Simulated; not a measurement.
# Cs3Be: one candidate structure, part 3 of 4

Aim: relax Cs3Be from this start, Cu3Au (L1_2) type (Pm-3m, No. 221), and see where it ends.

DFT PBE, scalar-relativistic, plane waves, PAW. Earlier steps stand in the parts before.

## (4) Relaxing cell and atoms (candidate A)


input.yaml

```yaml
crystal:
  lattice:
    - [6.3515674715, 0.0, 0.0]
    - [0.0, 6.3515674715, 0.0]
    - [0.0, 0.0, 6.3515674715]
  atoms:
    - { symbol: Cs, position: [0.0, 0.5, 0.5] }
    - { symbol: Cs, position: [0.5, 0.0, 0.5] }
    - { symbol: Cs, position: [0.5, 0.5, 0.0] }
    - { symbol: Be, position: [0.0, 0.0, 0.0] }
basis:
  ecutwfc: 420
kpoints:
  mp_grid: { grid: [8, 8, 8] }
hamiltonian:
  xc: pbe
scf:
  occupations: { method: gaussian, width: 0.1 }
output:
  forces: true
  stress: true
  eigenvalues: true
relax:
  adjacent_minimum: "off"
  f_tol: 0.01
  max_steps: 80
  cell: { stress_tol: 0.05 }
```

The run is started by

```bash
$ dft run input.yaml --threads 1 --pin off --max-ram 2560MiB --backend cpu --events-out ev --progress --plain --runs-dir out
```

The program printed (excerpt; [...] marks lines left out):

```text
Warning: RAYON_NUM_THREADS=1 ignored (pool sized by the plan → 1); use --threads N
[...]
Pseudopotentials: kind: paw
Pseudopotential: Cs, paw, valence charge 9, recommended cutoff 420 eV (normal), Cs.paw
Pseudopotential: Be, paw, valence charge 2, recommended cutoff 420 eV (normal), Be.paw
Functional definition: PBE
[...]
Crystal: 4 atoms, lattice volume = 256.238 Å³
[...]
  cell:  # Å, volume = 275.2284 Å³
    - [6.5047570463770645, 1.6009292662718898e-33, -2.246918268451775e-34]
    - [6.018531076210112e-35, 6.504757046377063, 0.0]
    - [-1.2518544638517033e-33, 0.0, 6.5047570463770645]
  atoms:
    - { symbol: Cs, position: [1.3818674963895318e-37, 0.5, 0.5] }
    - { symbol: Cs, position: [0.5, -2.2702108474759653e-37, 0.5] }
    - { symbol: Cs, position: [0.5, 0.5, 1.579277111139909e-37] }
    - { symbol: Be, position: [4.540421698629433e-37, -2.2702108474761962e-37, -1.5792771120591678e-37] }
```

Wall time 38 s (1 thread of Intel Xeon 6975P-C (Granite Rapids), shared host); peak memory 0.55 GiB.

Relaxation path:

| step | energy from step 1 (eV/cell) | largest force component (eV/Å) | pressure (GPa) | volume (Å³) |
| --- | --- | --- | --- | --- |
| 1 | 0.0000 | 0.0000 | 0.24 | 256.24 |
| 2 | -0.0039 | 0.0000 | 0.21 | 259.04 |
| 3 | -0.0144 | 0.0000 | 0.01 | 275.23 |
| 4 | -0.0146 | 0.0000 | 0.01 | 275.23 |

Step 1 is the start. Step 4 repeats the geometry before it on a plane-wave basis chosen anew for that cell, so its energy need not be comparable with the rows above.

|  | before | after | change |
| --- | --- | --- | --- |
| a (Å) | 6.352 | 6.505 | +2.4 % |
| b (Å) | 6.352 | 6.505 | +2.4 % |
| c (Å) | 6.352 | 6.505 | +2.4 % |
| volume (Å³/atom) | 64.06 | 68.81 | +7.4 % |
| shortest distance (Å) | 4.491 | 4.600 | +2.4 % |
| space group (0.01 Å) | Pm-3m | Pm-3m | same |

Forces and stress were held to the start's 48 operations: a distortion of lower symmetry was not tested.

## (5) Second relaxation (candidate A)

Changes to input.yaml since step 4:

```diff
@@ -2,5 +2,5 @@
   lattice:
-    - [6.3515674715, 0.0, 0.0]
-    - [0.0, 6.3515674715, 0.0]
-    - [0.0, 0.0, 6.3515674715]
+    - [6.5047570464, 0.0, 0.0]
+    - [0.0, 6.5047570464, 0.0]
+    - [0.0, 0.0, 6.5047570464]
   atoms:
```

The run is started by

```bash
$ dft run input.yaml --threads 1 --pin off --max-ram 2560MiB --backend cpu --events-out ev --progress --plain --runs-dir out
```

The program printed (excerpt; [...] marks lines left out):

```text
Warning: RAYON_NUM_THREADS=1 ignored (pool sized by the plan → 1); use --threads N
[...]
[... 4 set-up lines as earlier in the session ...]
[...]
Crystal: 4 atoms, lattice volume = 275.228 Å³
[...]
  F+E_penalty+E_count = -17102.17576525 eV   max|allowed force component| = 4.236e-29 eV/Å   (the final SCF, on the basis selected at the relaxed cell)
  cell:  # Å, volume = 275.2284 Å³
    - [6.5047570464, 0.0, 0.0]
    - [0.0, 6.5047570464, 0.0]
    - [0.0, 0.0, 6.5047570464]
  atoms:
    - { symbol: Cs, position: [0.0, 0.49999999999999994, 0.49999999999999994] }
    - { symbol: Cs, position: [0.49999999999999994, 0.0, 0.49999999999999994] }
    - { symbol: Cs, position: [0.49999999999999994, 0.49999999999999994, 0.0] }
    - { symbol: Be, position: [0.0, 0.0, 0.0] }
```

Run time: 26 s. Hardware: 1 thread of Intel Xeon 6975P-C (Granite Rapids), shared host; peak memory 0.55 GiB.

Step by step:

| step | E - E(step 1) (eV/cell) | largest force component (eV/Å) | pressure (GPa) | volume (Å³) |
| --- | --- | --- | --- | --- |
| 1 | 0.0000 | 0.0000 | 0.01 | 275.23 |
| 2 | 0.0000 | 0.0000 | 0.01 | 275.23 |

Step 1 is the start. Step 2 repeats the geometry before it on a plane-wave basis chosen anew for that cell, so its energy need not be comparable with the rows above.

|  | before | after | change |
| --- | --- | --- | --- |
| a (Å) | 6.505 | 6.505 | 0.0 % |
| b (Å) | 6.505 | 6.505 | 0.0 % |
| c (Å) | 6.505 | 6.505 | 0.0 % |
| volume (Å³/atom) | 68.81 | 68.81 | 0.0 % |
| shortest distance (Å) | 4.600 | 4.600 | 0.0 % |
| space group (0.01 Å) | Pm-3m | Pm-3m | same |

The run keeps the 48 symmetry operations of the start, so it could not have lowered the symmetry.

## (6) Stability test: the unmoved cell on a coarse mesh (candidate A)

input.yaml

```yaml
crystal:
  lattice:
    - [6.5047570464, 0.0, 0.0]
    - [0.0, 6.5047570464, 0.0]
    - [0.0, 0.0, 13.0095140928]
  atoms:
    - { symbol: Cs, position: [0.0, 0.5, 0.25] }
    - { symbol: Cs, position: [0.0, 0.5, 0.75] }
    - { symbol: Cs, position: [0.5, 0.0, 0.25] }
    - { symbol: Cs, position: [0.5, 0.0, 0.75] }
    - { symbol: Cs, position: [0.5, 0.5, 0.0] }
    - { symbol: Cs, position: [0.5, 0.5, 0.5] }
    - { symbol: Be, position: [0.0, 0.0, 0.0] }
    - { symbol: Be, position: [0.0, 0.0, 0.5] }
basis:
  ecutwfc: 420
kpoints:
  mp_grid: { grid: [4, 4, 2] }
hamiltonian:
  xc: pbe
scf:
  occupations: { method: gaussian, width: 0.1 }
output:
  forces: true
  stress: true
  eigenvalues: true
```

The run is started by

```bash
$ dft run input.yaml --threads 1 --pin off --max-ram 2560MiB --backend cpu --events-out ev --progress --plain --runs-dir out
```

The program printed (excerpt; [...] marks lines left out):

```text
[...]
SCF converged after 8 iterations
Free energy (F): -34204.324308 eV
[...]
E sigma→0 (E₀):  -34204.295880 eV
Entropy (-TS):   -0.056856 eV (-7.107 meV/atom)
Fermi energy:    3.428149 eV
[...]
--- Forces (eV/Å), atoms counted from 1 ---
  atom   1  Cs     0.00000000     0.00000000     0.00000000
  atom   2  Cs     0.00000000     0.00000000     0.00000000
  atom   3  Cs     0.00000000     0.00000000     0.00000000
[...]
  atom   5  Cs     0.00000000     0.00000000     0.00000000
  atom   6  Cs     0.00000000     0.00000000    -0.00000000
  atom   7  Be    -0.00000000     0.00000000     0.00000000
  atom   8  Be    -0.00000000     0.00000000     0.00000000
[...]
--- Stress (GPa, compression-positive) ---
       -0.004568       0.000000       0.000000
       -0.000000      -0.004568       0.000000
        0.000000       0.000000      -0.004569
  P = ⅓ Tr σ = -0.0046 GPa (-0.046 kbar)
--- Band table (eV; the first three rows and the last of 12) ---
[...]
```

It took 20 s on 1 thread of Intel Xeon 6975P-C (Granite Rapids), shared host; peak memory 0.72 GiB.

The cell is 2 times the relaxed one, so that distortions of longer period can show.

[end of part 3 of 4]
